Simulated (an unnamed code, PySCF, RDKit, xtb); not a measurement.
# Which structure has the formula LiSiH3Te?, part 2 of 2

Task: start from the formula LiSiH3Te, draw up candidate structures, narrow them down in stages, and characterise the one that lies lowest at 298.15 K.

xtb, the unnamed code and PySCF; isolated molecules. The steps go on from the part before.

## Step 12: Frequencies after a tight-binding relaxation (GFN2-xTB)

The input, start.xyz:

```xyz
6
c924a
Li    -3.118015     0.524697    -1.407393
Si    -0.872291     0.908940    -0.124947
Te    -0.876513     0.405657    -2.561152
H     -0.280571    -0.111083     0.806763
H     -0.406950     2.268213     0.315949
H     -2.381060     0.912619     0.281315
```

Run with:

```
$ xtb start.xyz --gfn 2 --ohess tight
```

Log, shortened:

```text
* xtb version 6.7.1
[...]
          :  # basis functions                  27          :
[...]
          :  # electrons                        14          :
[...]
          :  Hamiltonian                  GFN2-xTB          :
[...]
          :  net charge                          0          :
          :  unpaired electrons                  0          :
[...]
   *** convergence criteria satisfied after 17 iterations ***
[...]
   *** GEOMETRY OPTIMIZATION CONVERGED AFTER 11 ITERATIONS ***
[...]
   *** convergence criteria satisfied after 3 iterations ***
[...]
         ::                     SUMMARY                     ::
         :::::::::::::::::::::::::::::::::::::::::::::::::::::
         :: total energy              -6.631237603997 Eh    ::
         :: gradient norm              0.000220251234 Eh/a0 ::
         :: HOMO-LUMO gap              2.354615396824 eV    ::
         ::.................................................::
         :: SCC energy                -6.676492780044 Eh    ::
         :: -> isotropic ES            0.029253203236 Eh    ::
         :: -> anisotropic ES         -0.009058933821 Eh    ::
         :: -> anisotropic XC         -0.004375740707 Eh    ::
         :: -> dispersion             -0.004639581995 Eh    ::
         :: repulsion energy           0.045255176047 Eh    ::
         :: add. restraining           0.000000000000 Eh    ::
         :: total charge               0.000000000000 e     ::
         :::::::::::::::::::::::::::::::::::::::::::::::::::::
[...]
         7        2.0000           -0.3097608              -8.4290 (HOMO)
         8                         -0.2232304              -6.0744 (LUMO)
[...]
     #   Z          covCN         q      C6AA      α(0)
     1   3 Li       1.059     0.375    37.371    18.564
     2  14 Si       3.925     0.374    99.845    19.109
     3  52 Te       1.750    -0.174   435.824    38.592
     4   1 H        0.920    -0.174     9.050     4.705
     5   1 H        0.920    -0.174     9.049     4.705
     6   1 H        0.908    -0.226    13.053     5.652
[...]
          | TOTAL ENERGY               -6.631237603981 Eh   |
          | TOTAL ENTHALPY             -6.599958382297 Eh   |
          | TOTAL FREE ENERGY          -6.637338048730 Eh   |
          | GRADIENT NORM               0.000220206397 Eh/α |
[...]
```

## Step 13: Electronic excitations (TD-CAM-B3LYP/def2-SVPD)

An in-house driver calls PySCF's response routines at TD-CAM-B3LYP/def2-SVPD; it has no typed input.

Log:

```text
coarse grid: 26944 points
cycle   1  E = -565.0051632559  dE = -2.639e+01  |g| = 2.708e+00  |ddm| = 9.275e+00
cycle   2  E = -561.4815291642  dE =  3.524e+00  |g| = 3.185e+00  |ddm| = 1.114e+01
cycle   3  E = -566.3937789385  dE = -4.912e+00  |g| = 8.300e-01  |ddm| = 8.280e+00
cycle   4  E = -566.7520745735  dE = -3.583e-01  |g| = 2.595e-01  |ddm| = 2.306e+00
cycle   5  E = -566.7788267797  dE = -2.675e-02  |g| = 8.915e-02  |ddm| = 5.893e-01
cycle   6  E = -566.7818392488  dE = -3.012e-03  |g| = 1.830e-02  |ddm| = 1.811e-01
cycle   7  E = -566.7820230954  dE = -1.838e-04  |g| = 5.501e-03  |ddm| = 5.190e-02
cycle   8  E = -566.7820382429  dE = -1.515e-05  |g| = 1.539e-03  |ddm| = 1.054e-02
cycle   9  E = -566.7820400691  dE = -1.826e-06  |g| = 2.442e-04  |ddm| = 5.078e-03
final grid: 52936 points
cycle  10  E = -566.7819785477  dE = -1.171e-07  |g| = 1.297e-04  |ddm| = 1.390e-03
cycle  11  E = -566.7819785656  dE = -1.791e-08  |g| = 7.457e-05  |ddm| = 6.062e-04
cycle  12  E = -566.7819785692  dE = -3.554e-09  |g| = 2.994e-05  |ddm| = 1.690e-04
cycle  13  E = -566.7819785705  dE = -1.293e-09  |g| = 9.050e-06  |ddm| = 1.631e-04
cycle  14  E = -566.7819785705  dE = -4.241e-11  |g| = 1.439e-06  |ddm| = 2.356e-05
converged SCF energy = -566.7819785705

Static polarisability (au): isotropic 90.085, principal 78.423 85.211 106.622

Singlet excitations
state   eV       nm        f      main configurations
  1   3.3967    365.0   0.01847   H->L 0.96
  2   3.9072    317.3   0.03467   H-1->L 0.96
  3   4.0737    304.4   0.01445   H->L+2 0.78, H->L+4 0.16
  4   4.5121    274.8   0.05983   H->L+1 0.81
  5   4.6951    264.1   0.01368   H-1->L+2 0.74, H-1->L+4 0.10, H->L+1 0.10
  6   4.8225    257.1   0.00514   H-1->L+1 0.87
  7   5.1872    239.0   0.09314   H->L+3 0.76
  8   5.3162    233.2   0.00156   H->L+4 0.71, H->L+2 0.14

Triplet excitations (Tamm-Dancoff, eV): 3.3558 3.6792 3.7466
```

The roots found:

| excited state | energy (eV) | strength |
| --- | --- | --- |
| 1 | 3.397 | 0.0185 |
| 2 | 3.907 | 0.0347 |
| 3 | 4.074 | 0.0144 |
| 4 | 4.512 | 0.0598 |
| 5 | 4.695 | 0.0137 |
| 6 | 4.822 | 0.0051 |
| 7 | 5.187 | 0.0931 |
| 8 | 5.316 | 0.0016 |

## Step 14: The cation at the same geometry (PBE0/def2-TZVPD)

The input, input.yaml:

```yaml
crystal:
  periodic: [false, false, false]
  atoms:
    - {symbol: Li, position_ang: [-3.118015, 0.524697, -1.407393]}
    - {symbol: Si, position_ang: [-0.872291, 0.908940, -0.124947]}
    - {symbol: Te, position_ang: [-0.876513, 0.405657, -2.561152]}
    - {symbol: H, position_ang: [-0.280571, -0.111083, 0.806763]}
    - {symbol: H, position_ang: [-0.406950, 2.268213, 0.315949]}
    - {symbol: H, position_ang: [-2.381060, 0.912619, 0.281315]}
basis:
  gaussian:
    orbitals: def2-TZVPD
total_charge: 1
magnetization:
  spin_polarized: true
  initial_magnetization: 1
hamiltonian:
  xc: {name: PBE0}
```

Run with:

```
$ dft run input.yaml --threads 1 --pin off --max-ram 2610MiB --events-out events.jsonl --progress --plain --runs-dir runs
```

Log:

```text
Warning: RAYON_NUM_THREADS=1 ignored (pool sized by the plan → 1); use --threads N
[... 2 set-up lines as earlier in the session ...]
  parameter a = 0.25
  parameter kappa = 0.804
  parameter beta = 0.06672455060314922
  exchange = (1 - a)*pbe_x(kappa = kappa, mu = beta*pi^2/3) + a*exact_x
  correlation = pbe_c(beta = beta)
1091 factors; their error is unknown
mean field evaluation 1: about -15413.2068 eV, gradient 1.8e1 eV
mean field evaluation 2: about -15413.0832 eV, gradient 2.2e1 eV
mean field evaluation 4: about -15415.2072 eV, gradient 7.3e-1 eV
mean field evaluation 8: about -15415.3680 eV, gradient 3.1e-1 eV
mean field evaluation 16: about -15415.3682 eV, gradient 1.1e-4 eV
mean field -15415.36817097 eV, -566.5043313713 hartree, gradient 8.6e-6 eV, S^2 0.754162; 2 other end points of the search recorded, 0 dependent functions left out
reference -15415.36820416 eV, -566.5043325910 hartree; 22, 21 occupied and 124, 125 virtual orbitals, 1091 factors
Total energy: -15415.36820416 eV, -566.5043325910 hartree
```

Wall time 31 s (1 thread of AMD EPYC (Zen 3), shared host).

Difference from the parent: 7.55 eV.

## Step 15: The anion at the same geometry (PBE0/def2-TZVPD)

Edit input.yaml of step 14 so:

```diff
@@ -10,9 +10,6 @@
 basis:
-  gaussian:
-    orbitals: def2-TZVPD
-total_charge: 1
-magnetization:
-  spin_polarized: true
-  initial_magnetization: 1
-hamiltonian:
-  xc: {name: PBE0}
+  gaussian: {orbitals: def2-TZVPD}
+total_charge: -1
+magnetization: {spin_polarized: true, initial_magnetization: 1}
+hamiltonian: {xc: pbe0}
+scf: {lower_state_search: "off"}
```

Run with:

```
$ dft run input.yaml --threads 1 --pin off --max-ram 2610MiB --events-out events.jsonl --progress --plain --runs-dir runs
```

Log, shortened:

```text
Warning: RAYON_NUM_THREADS=1 ignored (pool sized by the plan → 1); use --threads N
[... 2 set-up lines as earlier in the session ...]
[...]
1091 factors; their error is unknown
[...]
mean field -15423.42592797 eV, -566.8004484793 hartree, gradient 5.8e-6 eV, S^2 0.750396; 0 other end points of the search recorded, 0 dependent functions left out
reference -15423.42598528 eV, -566.8004505855 hartree; 23, 22 occupied and 123, 124 virtual orbitals, 1091 factors
Total energy: -15423.42598528 eV, -566.8004505855 hartree
Checks for a lower state left out: stability, starts, cluster_reference, orbital_swaps, neighbouring_geometries, increment
```

It took 13 s on 1 thread of AMD EPYC (Zen 3), shared host.

Parent less the species with the added electron: 0.50 eV.

## Step 16: The triplet at the same geometry (PBE0/def2-TZVPD)

Edit input.yaml of step 15 so:

```diff
@@ -10,6 +10,8 @@
 basis:
-  gaussian: {orbitals: def2-TZVPD}
-total_charge: -1
-magnetization: {spin_polarized: true, initial_magnetization: 1}
-hamiltonian: {xc: pbe0}
-scf: {lower_state_search: "off"}
+  gaussian:
+    orbitals: def2-TZVPD
+magnetization:
+  spin_polarized: true
+  initial_magnetization: 2
+hamiltonian:
+  xc: {name: PBE0}
```

Run with:

```
$ dft run input.yaml --threads 1 --pin off --max-ram 2610MiB --events-out events.jsonl --progress --plain --runs-dir runs
```

Log, shortened:

```text
Warning: RAYON_NUM_THREADS=1 ignored (pool sized by the plan → 1); use --threads N
[... 7 set-up lines as earlier in the session ...]
1091 factors; their error is unknown
mean field evaluation 1: about -15417.6857 eV, gradient 1.3e1 eV
mean field evaluation 2: about -15416.6552 eV, gradient 2.0e1 eV
mean field evaluation 4: about -15419.2347 eV, gradient 3.7e0 eV
mean field evaluation 8: about -15419.4048 eV, gradient 4.6e-1 eV
mean field evaluation 16: about -15419.5728 eV, gradient 1.2e-2 eV
mean field evaluation 32: about -15419.5728 eV, gradient 1.0e-5 eV
mean field -15419.57281812 eV, -566.6588493041 hartree, gradient 1.0e-5 eV, S^2 2.004543; 8 other end points of the search recorded, 0 dependent functions left out
reference -15419.57286664 eV, -566.6588510873 hartree; 23, 21 occupied and 123, 125 virtual orbitals, 1091 factors
Total energy: -15419.57286664 eV, -566.6588510873 hartree
```

Wall time 75 s (1 thread of AMD EPYC (Zen 3), shared host); peak memory 0.53 GiB.

It lies 3.35 eV above the singlet.

## Step 17: Stability of the closed-shell solution (PBE0/def2-SVP)

The input, calc.py:

```python
from pyscf import gto, dft

molecule = gto.Mole()
molecule.atom = '''
Li    -3.118015     0.524697    -1.407393
Si    -0.872291     0.908940    -0.124947
Te    -0.876513     0.405657    -2.561152
H     -0.280571    -0.111083     0.806763
H     -0.406950     2.268213     0.315949
H     -2.381060     0.912619     0.281315
'''
molecule.verbose = 3
molecule.max_memory = 1860
molecule.ecp = {'Te': 'def2-svp'}
molecule.basis = 'def2-svp'
molecule.spin = 0
molecule.build()

mf = dft.RKS(molecule, xc='pbe0')
mf = mf.density_fit(auxbasis='def2-universal-jkfit')
mf.max_cycle = 100
mf.grids.level = 3
mf.kernel()
if not mf.converged:
    mf = mf.newton().run(mf.mo_coeff, mf.mo_occ)

energy = mf.e_tot
print('E = %.10f Eh' % energy)
mo_i, mo_e, stable_i, stable_e = mf.stability(internal=True, external=True, return_status=True)
print('stable: internal', stable_i, 'external', stable_e)
```

Run with:

```
$ OMP_NUM_THREADS=1 python calc.py
```

Log:

```text
converged SCF energy = -566.662708392283
E = -566.6627083923 Eh
<class 'pyscf.df.df_jk.DFRKS'> wavefunction is stable in the internal stability analysis
<class 'pyscf.df.df_jk.DFRKS'> wavefunction is stable in the real -> complex stability analysis
<class 'pyscf.df.df_jk.DFRKS'> wavefunction is stable in the RHF/RKS -> UHF/UKS stability analysis
stable: internal True external True
```

## Step 18: Results

The summary covers parts 1 to 2.

| quantity | value |
| --- | --- |
| lowest structure found | [H]1[Li][Te][SiH2]1 ‡, singlet, Cs |
| funnel | 18 starts, 12 minima at GFN2-xTB, 8 screening runs, 3 relaxed, 1 ranked |
| harmonic wavenumbers, lowest and highest (BLYP-D3(BJ)/def2-SVP) | 262 and 2139 cm⁻¹ |
| rotational constants, same geometry | 0.4381, 0.09924, 0.0833 cm⁻¹ |
| dipole moment (PBE0/def2-TZVPD) | 5.49 D |
| HOMO energy (PBE0/def2-TZVPD) | -5.64 eV |
| LUMO energy (PBE0/def2-TZVPD) | -1.37 eV |
| HOMO–LUMO gap (PBE0/def2-TZVPD) | 4.26 eV |
| lowest excitation (TD-CAM-B3LYP/def2-SVPD) | 3.40 eV (f = 0.018) |
| strongest of the states computed, same level | 5.19 eV (f = 0.093) |
| lowest triplet excitation, same level, Tamm-Dancoff | 3.36 eV |
| vertical ionisation energy | 7.55 eV |
| vertical electron affinity | 0.50 eV |
| vertical triplet less singlet | +3.35 eV |

In words: The search ends on `[H]1[Li][Te][SiH2]1` ‡. Only this structure reached the final ranking, so no rival was compared at the last level. Spin-orbit coupling, which matters for elements this heavy, is left out. One minimum inside the window was never screened. Lowest found is not proven lowest: the search is finite, and each finalist counts with one conformer. Patterns outside the rules of the enumeration were met only by chance. Bonds to the alkali or alkaline-earth atom are largely ionic, and its place along soft bends is ill-defined.

‡ marks the bonded skeleton alone, with all bonds drawn single: no Lewis structure was assigned that passes a check against the bond lengths.
